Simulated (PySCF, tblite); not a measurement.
# C4H13BrGeN2O2Si, a complex of two parts: infrared bands, interaction energy, NMR shifts, core binding energies and electronic excitations

Aim: the infrared bands, interaction energy, NMR shifts, core binding energies and electronic excitations of `CC(=O)N[SiH2]C=N` with `C[O][GeH2][Br]`.

Computed with tblite 0.8.0 and PySCF 2.14.0; each step states its level. No surroundings beyond the atoms listed, unless a continuum is named. Atoms count from 0, parts from 1.

## 1. Starting point

24 atoms, charge 0, multiplicity 1; geometry: rigid parts in contact. Parts: 1 = atoms 0–14, `CC(=O)N[SiH2]C=N`, charge 0; 2 = atoms 15–23, `C[O][GeH2][Br]`, charge 0.

## 2. Docking the parts with GFN2-xTB

The job: settings as JSON, then the geometry in Å.

```
{"job": {"kind": "dock", "xc": "GFN2-xTB", "basis": "xTB"}, "charge": 0, "multiplicity": 1, "parts": [{"atoms": "0-14", "charge": 0, "multiplicity": 1}, {"atoms": "15-23", "charge": 0, "multiplicity": 1}]}
C      2.584922     0.771592     0.165045
C      1.503936    -0.097337    -0.425644
O      1.693338    -0.938888    -1.280916
N      0.250321     0.089373     0.041576
Si    -0.981087    -0.920915    -0.663456
C     -2.533500    -0.323637     0.255743
N     -2.443651     0.600862     1.104450
H      2.357513     1.819143    -0.021571
H      2.637196     0.615278     1.240620
H      3.541917     0.523142    -0.284585
H      0.056283     0.780242     0.750418
H     -1.123122    -0.651342    -2.092367
H     -0.745101    -2.329973    -0.358060
H     -3.484373    -0.816677     0.008080
H     -3.314592     0.879140     1.560666
C     -0.972381     2.964503    -0.178664
O     -0.576814     2.518052    -1.461612
Ge     0.576571     3.213784    -2.560027
Br     0.045659     5.404396    -2.861759
H     -1.848718     2.380614     0.103732
H     -0.181360     2.801895     0.556490
H     -1.237522     4.025463    -0.187549
H      0.313331     2.414385    -3.796928
H      1.997244     3.185682    -2.031754
```

Method: GFN2-xTB search for minima from random contacts, gas phase.

The run is started by

```sh
OMP_NUM_THREADS=1 python cluster_run.py task.json out
```

This one command runs all jobs of the session in turn.

The log of the run:

```text
step      E/eV     max force
  0   -1005.94185    0.245
  1   -1005.94477    0.179
  2   -1005.94843    0.209
  3   -1005.95312    0.235
  4   -1005.95845    0.233
  5   -1005.96438    0.199
  6   -1005.96894    0.176
  7   -1005.97300    0.142
  8   -1005.97743    0.174
  9   -1005.98298    0.197
 10   -1005.98932    0.226
 11   -1005.99508    0.231
 12   -1006.00007    0.176
 13   -1006.00430    0.185
 14   -1006.00847    0.153
 15   -1006.01222    0.114
 16   -1006.01500    0.097
 17   -1006.01681    0.094
 18   -1006.01841    0.093
 19   -1006.01990    0.095
 20   -1006.02126    0.088
 21   -1006.02230    0.065
 22   -1006.02314    0.062
 23   -1006.02408    0.083
 24   -1006.02515    0.100
 25   -1006.02620    0.086
 26   -1006.02715    0.066
 27   -1006.02817    0.083
 28   -1006.02948    0.119
 29   -1006.03116    0.127
 30   -1006.03308    0.101
 31   -1006.03511    0.110
 32   -1006.03733    0.129
 33   -1006.03971    0.151
 34   -1006.04176    0.127
 35   -1006.04335    0.135
 36   -1006.04517    0.099
 37   -1006.04780    0.147
 38   -1006.05012    0.177
 39   -1006.05324    0.173
 40   -1006.05594    0.131
 41   -1006.05876    0.122
 42   -1006.06188    0.169
 43   -1006.06602    0.184
 44   -1006.07238    0.210
 45   -1006.08162    0.384
 46   -1006.08127    0.615
 47   -1006.10002    0.415
 48   -1006.12175    0.345
 49   -1006.14849    0.377
 50   -1006.15281    0.701
 51   -1006.16587    0.455
 52   -1006.17694    0.232
 53   -1006.18921    0.218
 54   -1006.20874    0.319
 55   -1006.22061    0.405
 56   -1006.22969    0.370
 57   -1006.23764    0.237
 58   -1006.24343    0.156
 59   -1006.24826    0.117
 60   -1006.25133    0.169
 61   -1006.25435    0.104
 62   -1006.25662    0.100
 63   -1006.25934    0.142
 64   -1006.26253    0.183
 65   -1006.26603    0.165
 66   -1006.26917    0.128
 67   -1006.27176    0.103
 68   -1006.27380    0.098
 69   -1006.27552    0.096
 70   -1006.27723    0.101
 71   -1006.27910    0.136
 72   -1006.28122    0.115
 73   -1006.28383    0.114
 74   -1006.28671    0.122
 75   -1006.28989    0.161
 76   -1006.29274    0.162
 77   -1006.29512    0.110
 78   -1006.29680    0.099
 79   -1006.29841    0.085
 80   -1006.29995    0.103
 81   -1006.30144    0.100
 82   -1006.30288    0.092
 83   -1006.30432    0.096
 84   -1006.30584    0.107
 85   -1006.30734    0.101
 86   -1006.30893    0.090
 87   -1006.31052    0.097
 88   -1006.31212    0.095
 89   -1006.31366    0.094
 90   -1006.31523    0.084
 91   -1006.31665    0.080
 92   -1006.31787    0.072
 93   -1006.31868    0.064
 94   -1006.31932    0.061
 95   -1006.31988    0.061
 96   -1006.32067    0.060
 97   -1006.32121    0.058
 98   -1006.32193    0.069
 99   -1006.32276    0.073
100   -1006.32402    0.096
101   -1006.32553    0.106
102   -1006.32692    0.073
103   -1006.32789    0.055
104   -1006.32861    0.052
105   -1006.32928    0.081
106   -1006.32987    0.094
107   -1006.33060    0.058
108   -1006.33147    0.066
109   -1006.33223    0.079
110   -1006.33323    0.083
111   -1006.33408    0.061
112   -1006.33472    0.053
113   -1006.33517    0.050
114   -1006.33561    0.052
115   -1006.33612    0.055
116   -1006.33663    0.049
117   -1006.33709    0.068
118   -1006.33749    0.051
119   -1006.33785    0.055
120   -1006.33818    0.037
121   -1006.33847    0.028
122   -1006.33878    0.037
123   -1006.33914    0.056
124   -1006.33969    0.063
125   -1006.34044    0.074
126   -1006.34129    0.071
127   -1006.34201    0.047
128   -1006.34251    0.086
129   -1006.34286    0.066
130   -1006.34332    0.063
131   -1006.34389    0.081
132   -1006.34440    0.073
133   -1006.34472    0.058
134   -1006.34508    0.041
135   -1006.34552    0.050
136   -1006.34587    0.060
137   -1006.34638    0.059
138   -1006.34692    0.059
139   -1006.34748    0.047
140   -1006.34802    0.046
141   -1006.34865    0.067
142   -1006.34937    0.079
143   -1006.35018    0.081
144   -1006.35113    0.072
145   -1006.35230    0.097
146   -1006.35349    0.123
147   -1006.35513    0.133
148   -1006.35702    0.114
149   -1006.35862    0.081
150   -1006.36002    0.080
151   -1006.36163    0.088
152   -1006.36291    0.126
153   -1006.36448    0.095
154   -1006.36594    0.090
155   -1006.36754    0.080
156   -1006.36886    0.089
157   -1006.37028    0.081
158   -1006.37151    0.081
159   -1006.37250    0.078
160   -1006.37317    0.085
161   -1006.37398    0.067
162   -1006.37491    0.058
163   -1006.37569    0.053
164   -1006.37643    0.061
165   -1006.37716    0.057
166   -1006.37787    0.052
167   -1006.37864    0.058
168   -1006.37930    0.070
169   -1006.38017    0.075
170   -1006.38111    0.065
171   -1006.38249    0.102
172   -1006.38357    0.106
173   -1006.38523    0.131
174   -1006.38732    0.100
175   -1006.38885    0.122
176   -1006.38877    0.175
177   -1006.39168    0.103
178   -1006.39313    0.072
179   -1006.39531    0.103
180   -1006.39729    0.113
181   -1006.39956    0.093
182   -1006.40114    0.090
183   -1006.40071    0.209
184   -1006.40286    0.058
185   -1006.40364    0.048
186   -1006.40536    0.052
187   -1006.40574    0.050
188   -1006.40622    0.046
189   -1006.40665    0.048
190   -1006.40693    0.049
191   -1006.40719    0.057
192   -1006.40745    0.049
193   -1006.40770    0.049
194   -1006.40795    0.033
195   -1006.40815    0.033
196   -1006.40831    0.025
197   -1006.40843    0.028
198   -1006.40857    0.035
199   -1006.40873    0.034
200   -1006.40887    0.027
201   -1006.40887    0.027
202   -1006.41221    0.106
203   -1006.41355    0.207
204   -1006.41407    0.244
205   -1006.41418    0.189
206   -1006.41735    0.145
207   -1006.41670    0.225
208   -1006.41913    0.048
209   -1006.41946    0.175
210   -1006.42075    0.111
211   -1006.41966    0.215
212   -1006.42243    0.118
213   -1006.42191    0.111
214   -1006.42420    0.076
215   -1006.42444    0.236
216   -1006.42558    0.068
217   -1006.42420    0.267
218   -1006.42513    0.150
219   -1006.42570    0.213
220   -1006.42804    0.053
221   -1006.42848    0.096
222   -1006.42938    0.092
223   -1006.43055    0.055
224   -1006.43100    0.165
225   -1006.43110    0.124
226   -1006.43086    0.179
227   -1006.43070    0.155
228   -1006.43149    0.098
229   -1006.43139    0.141
230   -1006.43145    0.177
231   -1006.43080    0.183
232   -1006.43203    0.051
233   -1006.43188    0.062
234   -1006.43222    0.035
235   -1006.43225    0.026
236   -1006.43229    0.012

distinct minima (kcal/mol above the lowest): 0.00 3.62 4.56 11.93
binding energy -14.513 kcal/mol
```

Wall time 18 s (1 thread of Arm Neoverse V1, shared host).

Step by step:

| step | energy from step 0 (eV) | largest force (eV/Å) |
| --- | --- | --- |
| 0 | 0.0000 | 0.2450 |
| 9 | -0.0411 | 0.1969 |
| 18 | -0.0766 | 0.0930 |
| 27 | -0.0863 | 0.0826 |
| 36 | -0.1033 | 0.0991 |
| 45 | -0.1398 | 0.3838 |
| 54 | -0.2669 | 0.3195 |
| 63 | -0.3175 | 0.1421 |
| 72 | -0.3394 | 0.1152 |
| 81 | -0.3596 | 0.1000 |
| 90 | -0.3734 | 0.0843 |
| 99 | -0.3809 | 0.0726 |
| 108 | -0.3896 | 0.0662 |
| 117 | -0.3952 | 0.0676 |
| 126 | -0.3994 | 0.0716 |
| 135 | -0.4037 | 0.0505 |
| 144 | -0.4093 | 0.0719 |
| 153 | -0.4226 | 0.0952 |
| 162 | -0.4331 | 0.0574 |
| 171 | -0.4406 | 0.1023 |
| 180 | -0.4554 | 0.1130 |
| 189 | -0.4648 | 0.0479 |
| 198 | -0.4667 | 0.0350 |
| 207 | -0.4748 | 0.2244 |
| 216 | -0.4837 | 0.0679 |
| 225 | -0.4892 | 0.1250 |
| 234 | -0.4904 | 0.0354 |
| 236 | -0.4904 | 0.0122 |

Distances of close pairs at the start and the end, largest changes first:

| bond | before (Å) | after (Å) | change (Å) |
| --- | --- | --- | --- |
| Ge17–Br18 | 2.274 | 2.311 | +0.036 |
| O16–Ge17 | 1.738 | 1.767 | +0.029 |
| Ge17–H23 | 1.516 | 1.495 | -0.021 |
| C1–N3 | 1.351 | 1.336 | -0.015 |
| C1–O2 | 1.215 | 1.229 | +0.015 |
| C0–C1 | 1.507 | 1.497 | -0.011 |
| C15–O16 | 1.415 | 1.408 | -0.007 |
| N3–Si4 | 1.742 | 1.749 | +0.007 |

Contacts between the parts in the structure taken on (a selection, picked against the atoms' radii; other short pairs can be missing):

| atoms | distance (Å) | kind (by distance and angle) | angle (°) |
| --- | --- | --- | --- |
| Ge17···O2 | 2.50 | tetrel bond | 173 |

Minima and a leading contact of each: 0.00 kcal/mol, Ge17···O2 2.50 Å (tetrel bond); 3.62 kcal/mol, N6···Ge17 2.88 Å (inside the van der Waals sum); 4.56 kcal/mol, Ge17···N6 2.92 Å (tetrel bond); 11.93 kcal/mol, H14···Br18 2.83 Å (hydrogen bond).

## 3. Infrared spectrum: GFN2-xTB

The job: settings as JSON, then the geometry in Å.

```
{"job": {"kind": "ir", "xc": "GFN2-xTB", "basis": "xTB"}, "charge": 0, "multiplicity": 1, "parts": [{"atoms": "0-14", "charge": 0, "multiplicity": 1}, {"atoms": "15-23", "charge": 0, "multiplicity": 1}]}
C      2.365164     0.715133     0.158946
C      1.122426     0.402025    -0.614540
O      0.961703     0.724312    -1.789932
N      0.127072    -0.243939    -0.001463
Si    -1.333240    -0.475158    -0.935135
C     -2.412984    -1.373451     0.343372
N     -1.947592    -1.589159     1.492353
H      2.285687     1.749467     0.493355
H      2.479037     0.065106     1.021962
H      3.233772     0.637401    -0.490003
H      0.194328    -0.511964     0.969432
H     -1.953777     0.798420    -1.296263
H     -1.067992    -1.334790    -2.085852
H     -3.420860    -1.682323     0.035839
H     -2.562984    -2.076584     2.145822
C     -0.805009     3.875309    -0.159549
O      0.342308     3.236318    -0.666651
Ge     0.867564     3.155618    -2.351601
Br     0.627599     5.328696    -3.098989
H     -1.697474     3.264757    -0.320078
H     -0.653827     4.004311     0.913962
H     -0.961455     4.858986    -0.613832
H     -0.019640     2.411011    -3.306407
H      2.345906     2.953850    -2.260185
```

Method: GFN2-xTB harmonic vibrations, gas phase.

The log of the run:

```text
mode    cm-1     km/mol
  1      16.0      1.07
  2      26.3      0.57
  3      46.2      0.69
  4      54.3      1.04
  5      63.3      0.25
  6      72.6      1.18
  7      82.3     12.77
  8     100.2     11.01
  9     105.1      1.51
 10     108.4      0.56
 11     110.6      2.70
 12     130.4     29.61
 13     141.5      0.62
 14     154.4      8.00
 15     183.6     76.91
 16     250.6      1.81
 17     281.9     79.91
 18     351.7     31.31
 19     388.4     28.07
 20     439.6     12.57
 21     451.9     89.34
 22     503.4     72.30
 23     547.2      3.85
 24     565.6    102.49
 25     575.3     38.53
 26     637.6     15.13
 27     654.3     73.03
 28     669.5    162.04
 29     674.2    184.32
 30     702.5     38.27
 31     747.9    207.99
 32     763.3    210.71
 33     775.5    289.62
 34     837.3     81.63
 35     971.9      6.47
 36     998.9     31.66
 37    1007.1      6.17
 38    1048.7     22.48
 39    1060.2    102.31
 40    1137.0      0.85
 41    1148.8      7.31
 42    1167.0     24.65
 43    1177.1     40.59
 44    1363.8     20.37
 45    1371.5     51.14
 46    1416.7    548.93
 47    1425.6     33.89
 48    1441.2      8.40
 49    1462.4     68.76
 50    1482.5      1.89
 51    1489.9      3.22
 52    1637.8    516.32
 53    1701.6     37.97
 54    1919.0    146.94
 55    2003.2    335.11
 56    2269.2    327.41
 57    2289.7    149.54
 58    2827.7    144.74
 59    2926.1     36.22
 60    2941.1     37.60
 61    2974.9     34.35
 62    3009.7      2.23
 63    3041.0      4.43
 64    3049.6     16.88
 65    3274.8     51.19
 66    3434.3     21.10
```

Run time: 2.8 s. Hardware: 1 thread of Arm Neoverse V1, shared host; peak memory 0.19 GiB.

The strongest bands and the atoms that carry them:

| cm⁻¹ | km/mol | atoms |
| --- | --- | --- |
| 763 | 210.7 | H11 38 %, H12 37 %, Si4 14 % |
| 776 | 289.6 | H22 68 %, H23 25 % |
| 1417 | 548.9 | C1 40 %, N3 28 % |
| 1638 | 516.3 | C1 65 %, O2 32 % |
| 2003 | 335.1 | H23 81 %, H22 17 % |
| 2269 | 327.4 | H11 89 % |

Strongest bands of the parts alone (cm⁻¹, km/mol): part 1: 1381 (444), 1715 (406), 2275 (372); part 2: 675 (349), 762 (255), 2006 (276). Tight-binding stretches of bonds to Ge, As and heavier atoms can be hundreds of cm⁻¹ off.

On forming the cluster at 298.15 K and 1 atm (harmonic, kcal/mol): zero-point energy +0.94, all enthalpy terms beyond the electronic energy +1.45, −TΔS +12.27.

(Continued in part 2 of 4.)
